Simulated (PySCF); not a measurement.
# triplet B2O2 at 6 levels

Aim: a comparison of 6 runs (UHF/STO-3G, U-wB97M-V/aug-cc-pVDZ, U-wB97X/aug-cc-pVDZ, UM06-2X/aug-cc-pVDZ, UM06-L/aug-cc-pVDZ, USVWN5/aug-cc-pVDZ) of triplet B2O2. 

The results are computed with PySCF 2.14.0.

4 further runs of the same task are left out: 4 set aside as unsound or not needed. Runs told in other sessions of the task aren't counted.

## Step 1: Starting point

The species is B2O2 (4 atoms), meant as a triplet with charge 0. SMILES of the parent species: `O=BB=O`. Geometry: relaxed at GFN2-xTB. That shape belongs to the parent species and isn't relaxed for this state.

Bond lengths: O1–B2 1.188 Å, B2–B3 1.619 Å, B3–O4 1.188 Å. Angles: O1–B2–B3 179.4°, B2–B3–O4 179.6°.

## Step 2: A single-point energy at UHF/STO-3G (run 1)

The input, input.xyz:

```xyz
4
B2O2
O     -0.733460     0.451810     1.802120
B     -0.300580     0.189000     0.727450
B      0.295060    -0.182970    -0.731290
O      0.738970    -0.457840    -1.798280
```

The input, calc.py:

```python
from pyscf import gto, scf

mol = gto.M(
    atom='input.xyz',
    basis='sto-3g',
    verbose=3,
    spin=2,
    max_memory=1860,
)

mf = scf.UHF(mol)
mf.conv_tol = 1e-10
mf.kernel()
if not mf.converged:
    mf = mf.newton().run(mf.mo_coeff, mf.mo_occ)

e_tot = mf.e_tot
print('E = %.10f Eh' % e_tot)
```

Command:

```
$ OMP_NUM_THREADS=1 python calc.py
```

Output:

```text
WARN: HOMO 0.102363441445007 >= LUMO -0.452383021692291

SCF not converged.
SCF energy = -196.162963279728 after 50 cycles  <S^2> = 2.0449072  2S+1 = 3.0297902
converged SCF energy = -196.162963273322  <S^2> = 2.044906  2S+1 = 3.0297895
E = -196.1629632733 Eh
```

Run time: 0.66 s. Hardware: 1 thread of AMD EPYC 9R45 (Zen 5), shared host; peak memory 0.12 GiB.

## Step 3: A single-point energy at U-wB97M-V/aug-cc-pVDZ (run 2)

The input, start.xyz:

```xyz
4

O     -0.733460     0.451810     1.802120
B     -0.300580     0.189000     0.727450
B      0.295060    -0.182970    -0.731290
O      0.738970    -0.457840    -1.798280
```

The input, input.py:

```python
from pyscf import gto, dft

mol = gto.M(
    atom='start.xyz',
    charge=0,
    spin=2,
    basis='aug-cc-pvdz',
    verbose=3,
    max_memory=1860,
)

mf = dft.UKS(mol, xc='wb97m-v')
mf.conv_tol = 1e-10
mf.grids.level = 5
mf.nlcgrids.level = 1
mf.kernel()
if not mf.converged:
    mf = mf.newton().run(mf.mo_coeff, mf.mo_occ)

e_tot = mf.e_tot
print('E = %.10f Eh' % e_tot)
```

Command:

```
$ OMP_NUM_THREADS=1 python input.py
```

Output:

```text
WARN: HOMO -0.0669348311899016 >= LUMO -0.515443703635469

WARN: HOMO -0.254730019114068 >= LUMO -0.27290092137001

WARN: HOMO -0.24470313893128 >= LUMO -0.25972408261024

WARN: HOMO -0.246968382253529 >= LUMO -0.260285921953239

WARN: HOMO -0.247080794265825 >= LUMO -0.259865013990352

WARN: HOMO -0.246543826227613 >= LUMO -0.258222225260742

WARN: HOMO -0.246609569893044 >= LUMO -0.257892397655765

WARN: HOMO -0.246522840266504 >= LUMO -0.257769471335728

WARN: HOMO -0.246675933443973 >= LUMO -0.257864580513842

WARN: HOMO -0.246641618270384 >= LUMO -0.257907612086238

WARN: HOMO -0.246634531792624 >= LUMO -0.257893851171218

WARN: HOMO -0.246643100903237 >= LUMO -0.257871071756454

WARN: HOMO -0.246631077255831 >= LUMO -0.257880553997488

WARN: HOMO -0.246657550477534 >= LUMO -0.2578928472304

WARN: HOMO -0.246634281296195 >= LUMO -0.257817446180293

WARN: HOMO -0.246659051363006 >= LUMO -0.257826141729196

WARN: HOMO -0.246646105742784 >= LUMO -0.25787273009095

WARN: HOMO -0.246637070056048 >= LUMO -0.257878560515759

WARN: HOMO -0.246641727858248 >= LUMO -0.257881458401791

WARN: HOMO -0.246640828422084 >= LUMO -0.257881770922264

WARN: HOMO -0.246639944062786 >= LUMO -0.257882092367854

WARN: HOMO -0.246641188713913 >= LUMO -0.257880519795153

WARN: HOMO -0.2466409887615 >= LUMO -0.25788064063042

converged SCF energy = -199.963434668527  <S^2> = 2.0045381  2S+1 = 3.0030239
E = -199.9634346685 Eh
```

Run time: 82 s. Hardware: 1 thread of AMD EPYC 9R45 (Zen 5), shared host; peak memory 0.51 GiB.

Runs 3 to 4 aren't shown in full; the table further down has their settings and results.

## Step 4: A single-point energy at UM06-L/aug-cc-pVDZ (run 5)

The input, input.py:

```python
from pyscf import gto, dft

mol = gto.Mole()
mol.atom = 'O -0.733460 0.451810 1.802120; B -0.300580 0.189000 0.727450; B 0.295060 -0.182970 -0.731290; O 0.738970 -0.457840 -1.798280'
mol.verbose = 3
mol.spin = 2
mol.max_memory = 1860
mol.basis = 'aug-cc-pvdz'
mol.build()

mf = dft.UKS(mol, xc='m06-l')
mf.grids.level = 5
mf.conv_tol = 1e-10
mf.kernel()
if not mf.converged:
    mf = mf.newton().run(mf.mo_coeff, mf.mo_occ)

energy = mf.e_tot
print('E(%s) = %.9f' % ('M06-L', energy))
```

Command:

```
$ OMP_NUM_THREADS=1 python input.py
```

Output:

```text
WARN: HOMO -0.14746856723895 >= LUMO -0.473225622833475

WARN: HOMO -0.109415433579851 >= LUMO -0.244769396371979

WARN: HOMO -0.119892833455001 >= LUMO -0.33194383423313

WARN: HOMO -0.140292887873671 >= LUMO -0.318522025505451

WARN: HOMO -0.146133151230545 >= LUMO -0.336934020062144

WARN: HOMO -0.142951039302819 >= LUMO -0.334307730016379

WARN: HOMO -0.141751600031181 >= LUMO -0.332887669569097

WARN: HOMO -0.142398516390259 >= LUMO -0.333484685669889

WARN: HOMO -0.142488748006106 >= LUMO -0.333400299836793

WARN: HOMO -0.142411681657832 >= LUMO -0.333367721996849

WARN: HOMO -0.142428301798642 >= LUMO -0.333381135542266

WARN: HOMO -0.142432970446456 >= LUMO -0.333386874536673

WARN: HOMO -0.142430987369014 >= LUMO -0.333381562287069

WARN: HOMO -0.142431365802973 >= LUMO -0.333383974840712

WARN: HOMO -0.142432287565232 >= LUMO -0.333383655498791

WARN: HOMO -0.142432160252884 >= LUMO -0.333383710070557

WARN: HOMO -0.142432259138488 >= LUMO -0.333383782048003

WARN: HOMO -0.142432221540048 >= LUMO -0.333383744945939

WARN: HOMO -0.142432184095976 >= LUMO -0.333383751637284

converged SCF energy = -200.020760809248  <S^2> = 2.0054097  2S+1 = 3.0036043
E(M06-L) = -200.020760809
```

Run time: 26 s. Hardware: 1 thread of AMD EPYC 9R45 (Zen 5), shared host; peak memory 0.51 GiB.

## Step 5: A single-point energy at USVWN5/aug-cc-pVDZ (run 6)

The input, geometry.xyz:

```xyz
4
B2O2
O     -0.733460     0.451810     1.802120
B     -0.300580     0.189000     0.727450
B      0.295060    -0.182970    -0.731290
O      0.738970    -0.457840    -1.798280
```

The input, run.py:

```python
from pyscf import gto, dft

molecule = gto.Mole()
molecule.atom = 'geometry.xyz'
molecule.spin = 2
molecule.max_memory = 1860
molecule.verbose = 3
molecule.basis = 'aug-cc-pvdz'
molecule.charge = 0
molecule.build()

mf = dft.UKS(molecule)
mf.xc = 'svwn'
mf.grids.level = 5
mf.conv_tol = 1e-10
mf.kernel()
if not mf.converged:
    mf = mf.newton().run(mf.mo_coeff, mf.mo_occ)

etot = mf.e_tot
print('E = %.10f Eh' % etot)
```

Command:

```
$ OMP_NUM_THREADS=1 python run.py
```

Output:

```text
WARN: HOMO -0.153737736961479 >= LUMO -0.461465329678083

WARN: HOMO -0.107104450716556 >= LUMO -0.25810315933213

WARN: HOMO -0.124159218830887 >= LUMO -0.352693239706817

WARN: HOMO -0.143523893353899 >= LUMO -0.334735355377484

WARN: HOMO -0.150051233055471 >= LUMO -0.365130168851872

WARN: HOMO -0.147456993737384 >= LUMO -0.363480262712971

WARN: HOMO -0.144915324007648 >= LUMO -0.361936289553523

WARN: HOMO -0.145146198759121 >= LUMO -0.362366468168363

WARN: HOMO -0.145247032717034 >= LUMO -0.362442471741818

WARN: HOMO -0.145234156045735 >= LUMO -0.362390401746679

WARN: HOMO -0.145204672555627 >= LUMO -0.362391695239555

WARN: HOMO -0.145208625693337 >= LUMO -0.362399937767494

WARN: HOMO -0.14520772774642 >= LUMO -0.36239679695012

WARN: HOMO -0.14520866586233 >= LUMO -0.36239812342705

WARN: HOMO -0.145208443076183 >= LUMO -0.362398172845379

WARN: HOMO -0.145208680113192 >= LUMO -0.362398365651564

WARN: HOMO -0.145208603959925 >= LUMO -0.362398272868163

converged SCF energy = -198.419197001971  <S^2> = 2.0017851  2S+1 = 3.0011898
E = -198.4191970020 Eh
```

It took 7.8 s on 1 thread of AMD EPYC 9R45 (Zen 5), shared host; peak memory 0.31 GiB.

## Step 6: Overview of the runs

```csv
run,level,integration grid,nlc grid,energy (Eh),dipole moment (D),HOMO energy (eV),⟨S²⟩,wall time
1,UHF/STO-3G,–,–,-196.162963,0.02,-3.28,2.045,0.66 s
2,U-wB97M-V/aug-cc-pVDZ,5,1,-199.963435,0.02,-6.71,2.005,82 s
3,U-wB97X/aug-cc-pVDZ,5,–,-199.959283,0.02,-7.06,2.007,29 s
4,UM06-2X/aug-cc-pVDZ,5,–,-199.946679,0.02,-5.68,2.006,29 s
5,UM06-L/aug-cc-pVDZ,5,–,-200.020761,0.02,-3.88,2.005,26 s
6,USVWN5/aug-cc-pVDZ,5,–,-198.419197,0.02,-3.95,2.002,7.8 s
```

## Step 7: What came out

| quantity | value |
| --- | --- |
| run 6: total energy | -198.41920 Eh |
| run 6: dipole moment | 0.02 D |
| run 6: HOMO energy (highest over α and β) | -3.95 eV |
| run 6: ⟨S²⟩ | 2.002 |

**Reading.** Totals of different functionals can't be ranked against each other. In run 1 the basis is minimal, so the values are rough. All runs together took 2.9 min, the longest 82 s.
